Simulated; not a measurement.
# CH7GeN (built from SMILES C[NH][GeH3]): a barrier at many levels of theory

Aim: the barrier and energy of one elementary step (H2–H5 formed, Ge1–H2 broken, N3–H5 broken) from LDA up to coupled cluster, on fixed structures, to see where each rung fails.

Method: single points in def2-TZVPP on PBE0-D4/def2-TZVP structures; program: unnamed code, Gaussian basis.

Levels: SPW92, PBE-D4, BLYP-D4, r2SCAN-D4, B97M-V, PBE0-D4, B3LYP-D4, r2SCAN0-D4, BHLYP-D4, CAM-B3LYP-D4, wB97X-V, wB97M-V, B2PLYP, PBE-QIDH, RPA on PBE, Hartree-Fock, MP2, CCSD, CCSD(T). The reference is CCSD(T) at the basis limit, from triple and quadruple zeta. Zero-point energies come from PBE0-D4 vibrations.

Cores are frozen in the correlated methods. Filled d shells of the heavier atoms are correlated. B3LYP uses VWN-RPA correlation. B2PLYP carries no dispersion term here.

12 further runs of the same task are left out: 12 set aside as unsound or not needed.

## 1. The three structures

Charge 0, multiplicity 1. The folders r, ts and p hold the start, the saddle and the end; their coordinates stand in the first inputs.

| pair | r (Å) | ts (Å) | p (Å) |
| --- | --- | --- | --- |
| H2–H5 | 2.875 | 0.951 | 0.750 |
| Ge1–H2 | 1.536 | 2.018 | 4.253 |
| N3–H5 | 1.010 | 1.417 | 2.571 |

## 2. wB97M-V/def2-TZVPP

r/in.yaml reads:

```yaml
crystal:
  periodic: [false, false, false]
  atoms:
    - {symbol: Ge, position_ang: [0.444426, 1.362571, -0.021711]}
    - {symbol: H, position_ang: [1.837807, 1.935644, -0.319595]}
    - {symbol: N, position_ang: [0.596774, -0.469548, -0.034336]}
    - {symbol: C, position_ang: [-0.606975, -1.254593, 0.160075]}
    - {symbol: H, position_ang: [1.141203, -0.809767, -0.814347]}
    - {symbol: H, position_ang: [-0.040329, 1.764058, 1.380985]}
    - {symbol: H, position_ang: [-0.571050, 1.899271, -1.061767]}
    - {symbol: H, position_ang: [-1.342688, -1.179473, -0.654695]}
    - {symbol: H, position_ang: [-1.105607, -0.936852, 1.080230]}
    - {symbol: H, position_ang: [-0.353359, -2.311312, 0.285161]}
basis:
  gaussian: {orbitals: def2-TZVPP}
hamiltonian: {xc: {name: wB97M-V}}
```

ts/in.yaml reads:

```yaml
crystal:
  periodic: [false, false, false]
  atoms:
    - {symbol: Ge, position_ang: [0.167173, 1.349517, 0.118420]}
    - {symbol: H, position_ang: [1.843363, 0.983685, -0.944481]}
    - {symbol: N, position_ang: [0.347681, -0.387987, -0.125893]}
    - {symbol: C, position_ang: [-0.623851, -1.387474, 0.239710]}
    - {symbol: H, position_ang: [1.394678, 0.145524, -0.917847]}
    - {symbol: H, position_ang: [-0.514838, 1.767144, 1.455524]}
    - {symbol: H, position_ang: [0.060500, 2.535576, -0.857715]}
    - {symbol: H, position_ang: [-1.297101, -1.640828, -0.588496]}
    - {symbol: H, position_ang: [-1.261203, -1.057655, 1.074175]}
    - {symbol: H, position_ang: [-0.116202, -2.307504, 0.546602]}
basis:
  gaussian: {orbitals: def2-TZVPP}
hamiltonian: {xc: {name: wB97M-V}}
```

p/in.yaml reads:

```yaml
crystal:
  periodic: [false, false, false]
  atoms:
    - {symbol: Ge, position_ang: [-0.460312, 1.468708, 0.560043]}
    - {symbol: H, position_ang: [2.629501, 0.232122, -2.088189]}
    - {symbol: N, position_ang: [0.039696, -0.044890, -0.030076]}
    - {symbol: C, position_ang: [-0.613256, -1.275784, 0.329722]}
    - {symbol: H, position_ang: [2.046176, 0.124446, -1.628522]}
    - {symbol: H, position_ang: [-1.637640, 1.719318, 1.525557]}
    - {symbol: H, position_ang: [0.312575, 2.701586, 0.104981]}
    - {symbol: H, position_ang: [-0.965421, -1.779083, -0.578992]}
    - {symbol: H, position_ang: [-1.468186, -1.192940, 1.017039]}
    - {symbol: H, position_ang: [0.117066, -1.953486, 0.788439]}
basis:
  gaussian: {orbitals: def2-TZVPP}
hamiltonian: {xc: {name: wB97M-V}}
```

No record of the launch command was kept for these runs.

After this run come: CCSD(T)/def2-TZVPP; MP2/def2-QZVPP; Vibrations of the start structure; Vibrations of the end structure.

Before running it: what results should come out? Wanted: barrier, CCSD(T)/CBS; reverse barrier, CCSD(T)/CBS; step energy, CCSD(T)/CBS; barrier with zero-point energy; step energy with zero-point energy; imaginary mode at the saddle; largest T1 diagnostic.

The runs gave:

```
                          quantity          value
              barrier, CCSD(T)/CBS   378.9 kJ/mol
      reverse barrier, CCSD(T)/CBS   155.7 kJ/mol
          step energy, CCSD(T)/CBS  +223.2 kJ/mol
    barrier with zero-point energy   358.1 kJ/mol
step energy with zero-point energy  +200.2 kJ/mol
      imaginary mode at the saddle     1431i cm⁻¹
             largest T1 diagnostic          0.022
```

Among the functionals wB97M-V lands nearest to CCSD(T)/CBS (+7.5 kJ/mol) and SPW92 farthest (-53.4 kJ/mol). By rung, the mean size of the error is: LDA 53.4, GGA 49.5, meta-GGA 15.9, hybrid 15.8, range-separated hybrid 11.4, double hybrid 9.6 kJ/mol. PBE-D4 gives a barrier 50.1 kJ/mol too low, outside chemical accuracy (1 kcal/mol, 4.2 kJ/mol). Every functional without exact exchange puts the barrier too low, the usual mark of self-interaction error, which favours the spread-out density of a saddle. The barrier rises with the share of exact exchange, from BLYP-D4 through B3LYP-D4 to BHLYP-D4 (-48.9, -14.3, +31.2 kJ/mol). Hartree-Fock, with no correlation, is off by +91.8 kJ/mol. Zero-point motion lowers the barrier by 20.8 kJ/mol. The restricted Hartree–Fock reference is unstable towards an unrestricted one at one or more of these structures.

Time and hardware: 98 of the runs behind this (inputs of 2 to 10 atoms) took 0.1 to 77 s of wall time each (median 2.7 s), on 4 threads (processor not recorded). Of these: CCSD(T)/def2-QZVPP (2 atoms), 0.15 s; B3LYP-D4/def2-TZVPP (5 runs, 2 to 10 atoms), 0.1 to 1.8 s each; CAM-B3LYP-D4/def2-TZVPP (5 runs, 2 to 10 atoms), 0.15 to 2.2 s each; wB97X-V/def2-TZVPP (5 runs, 2 to 10 atoms), 0.15 to 5.5 s each; MP2/def2-QZVPP (4 runs, 8 to 10 atoms), 11 to 18 s each; CCSD(T)/def2-TZVPP (5 runs, 2 to 10 atoms), 0.1 to 75 s each. The times give a sense of scale, and aren't a controlled comparison. The program was a development build.
